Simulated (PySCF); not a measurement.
# CH2O2Se (SMILES O=C(O)[SeH]): levels of theory compared

Wanted: a comparison of 6 runs (HF/def2-SVP, BLYP/cc-pVDZ, B3LYP/6-31G*, PBE0/def2-SVP, r2SCAN/def2-TZVP, SVWN5/pcseg-2) of CH2O2Se. The job is set up through a Python script.

The results are computed with PySCF 2.14.0.

## Step 1: Starting point

CH2O2Se has 6 atoms, charge 0, and is taken as a singlet. As SMILES, `O=C(O)[SeH]`. The shape is that of a PBE0-D4/def2-TZVP optimisation. This is one conformer, not always the lowest.

Bond lengths: O1–C2 1.192 Å, C2–O3 1.339 Å, C2–Se4 1.921 Å, O3–H5 0.969 Å, Se4–H6 1.466 Å. Angles: O1–C2–O3 125.1°, O1–C2–Se4 126.5°, O3–C2–Se4 108.4°, C2–O3–H5 106.8°, C2–Se4–H6 91.4°.

## Step 2: Energy and gradient at HF/def2-SVP (run 1)

Input file input.xyz:

```xyz
6

O     -0.276900    -0.663300     1.138200
C      0.111000    -0.154100     0.132900
O      1.322400    -0.339300    -0.405500
Se    -0.872700     1.058700    -0.986600
H      1.797000    -0.952500     0.175600
H     -2.038700     0.986400    -0.100800
```

Input file job.py:

```python
# O=C(O)[SeH]
from pyscf import gto

mol = gto.M(
    atom='input.xyz',
    max_memory=1860,
    basis='def2-svp',
    charge=0,
    verbose=4,
)

mf = mol.RHF()
mf.conv_tol = 1e-10
mf.kernel()
if not mf.converged:
    mf = mf.newton().run(mf.mo_coeff, mf.mo_occ)

e_final = mf.e_tot
print('E = %.10f Eh' % e_final)
grad = mf.nuc_grad_method().kernel()
dip = mf.dip_moment()
pop, q = mf.mulliken_pop()
```

The run is started by

```bash
$ OMP_NUM_THREADS=1 python job.py
```

What it wrote:

```text
PySCF version 2.14.0

[... 64 lines left out ...]
converged SCF energy = -2588.16409230683
[... 13 lines left out ...]
Dipole moment(X, Y, Z, Debye):  0.56465,  0.10815, -0.53576
[... 91 lines left out ...]
charge of    5H =      0.07594
```

Wall time 6.9 s (1 thread of Intel Xeon at 2.70GHz, shared host); peak memory 0.17 GiB.

## Step 3: Energy and forces at BLYP/cc-pVDZ (run 2)

Input file run.py:

```python
# O=C(O)[SeH]
import pyscf.grad
from pyscf import gto, dft

mol = gto.Mole()
mol.atom = '''
O     -0.523265    -1.253455     2.150886
C      0.209760    -0.291207     0.251145
O      2.498974    -0.641184    -0.766284
Se    -1.649164     2.000653    -1.864404
H      3.395838    -1.799964     0.331836
H     -3.852585     1.864026    -0.190484
'''
mol.unit = 'bohr'
mol.basis = 'cc-pvdz'
mol.max_memory = 1860
mol.verbose = 4
mol.charge = 0
mol.build()

mf = dft.RKS(mol, xc='blyp')
mf.conv_tol = 1e-10
mf.grids.level = 5
mf.kernel()
if not mf.converged:
    mf = mf.newton().run(mf.mo_coeff, mf.mo_occ)

e_tot = mf.e_tot
print(f'total energy: {e_tot:.8f} hartree')
grad = mf.Gradients().kernel()
mf.analyze()
```

The run is started by

```bash
$ OMP_NUM_THREADS=1 python run.py
```

What it wrote:

```text
PySCF version 2.14.0

[... 107 lines left out ...]
MO #4   energy= -51.6314397267063  occ= 2
[... 14 lines left out ...]
MO #19  energy= -0.941822578300806 occ= 2
[... 14 lines left out ...]
MO #34  energy= 0.212270070768711  occ= 0
[... 14 lines left out ...]
MO #49  energy= 0.783360911104644  occ= 0
[... 14 lines left out ...]
MO #64  energy= 1.62199540066709   occ= 0
[... 14 lines left out ...]
MO #79  energy= 3.54011378657518   occ= 0
[... 88 lines left out ...]
Dipole moment(X, Y, Z, Debye):  0.76654, -0.13897, -0.30869
```

It took 30 s on 1 thread of Intel Xeon at 2.70GHz, shared host; peak memory 0.77 GiB.

Runs 3 to 5 aren't shown in full; the table further down has their settings and results.

## Step 4: Energy and gradient at SVWN5/pcseg-2 (run 6)

input.xyz, as its differences from that of step 2:

```diff
@@ -1,3 +1,3 @@
 6
-
+CH2O2Se
 O     -0.276900    -0.663300     1.138200
```

Input file run.py:

```python
from pyscf import gto, dft

mol = gto.M(
    atom='input.xyz',
    verbose=3,
    basis='pcseg-2',
    max_memory=1860,
)

mf = dft.RKS(mol)
mf.xc = 'svwn'
mf.conv_tol = 1e-10
mf.grids.level = 5
mf.kernel()
if not mf.converged:
    mf = mf.newton().run(mf.mo_coeff, mf.mo_occ)

energy = mf.e_tot
print('E = %.10f Eh' % energy)
grad = mf.nuc_grad_method().kernel()
mf.analyze()
```

The run is started by

```bash
$ OMP_NUM_THREADS=1 python run.py
```

What it wrote:

```text
converged SCF energy = -2586.6492728765
[... 36 lines left out ...]
MO #26  energy= -0.356051437728157 occ= 2
[... 26 lines left out ...]
MO #53  energy= 0.48648043285461   occ= 0
[... 26 lines left out ...]
MO #80  energy= 1.40749250085967   occ= 0
[... 26 lines left out ...]
MO #107 energy= 3.23229411162517   occ= 0
[... 26 lines left out ...]
MO #134 energy= 4.43760950222735   occ= 0
[... 26 lines left out ...]
MO #161 energy= 7.34116084509566   occ= 0
[... 7 lines left out ...]
Dipole moment(X, Y, Z, Debye):  0.65060, -0.00417, -0.42869
```

Run time: 2.2 min. Hardware: 1 thread of Intel Xeon at 2.70GHz, shared host; peak memory 1.3 GiB.

## Step 5: The series

| run | level | integration grid | Cartesian functions | energy (Eh) | dipole moment (D) | HOMO energy (eV) | LUMO energy (eV) | wall time |
| --- | --- | --- | --- | --- | --- | --- | --- | --- |
| 1 | HF/def2-SVP | – | no | -2588.164092 | 0.79 | -10.21 | 3.50 | 6.9 s |
| 2 | BLYP/cc-pVDZ | 5 | no | -2591.305016 | 0.84 | -5.87 | -0.78 | 30 s |
| 3 | B3LYP/6-31G* (Cartesian functions) | 5 | yes | -2591.052794 | 0.76 | -7.09 | -0.34 | 34 s |
| 4 | PBE0/def2-SVP | 5 | no | -2590.399880 | 0.75 | -7.38 | -0.04 | 31 s |
| 5 | r2SCAN/def2-TZVP | 5 | no | -2591.302224 | 0.86 | -6.65 | -1.03 | 1.8 min |
| 6 | SVWN5/pcseg-2 | 5 | no | -2586.649273 | 0.78 | -6.56 | -1.50 | 2.2 min |

## Step 6: What came out

| quantity | value |
| --- | --- |
| run 6: total energy | -2586.64927 Eh |
| run 6: dipole moment | 0.78 D |
| run 6: HOMO energy | -6.56 eV |
| run 6: LUMO energy | -1.50 eV |
| run 6: HOMO–LUMO gap | 5.06 eV |
| run 6: largest force on an atom | 0.684 eV/Å |

The dipole moment (its size) runs from 0.75 D (PBE0/def2-SVP) to 0.86 D (r2SCAN/def2-TZVP). The two ends differ in method and basis. The HOMO–LUMO gap runs from 5.06 eV (SVWN5/pcseg-2) to 13.71 eV (HF/def2-SVP). Totals of different functionals can't be ranked against each other. All runs together took 5.7 min, the longest 2.2 min.
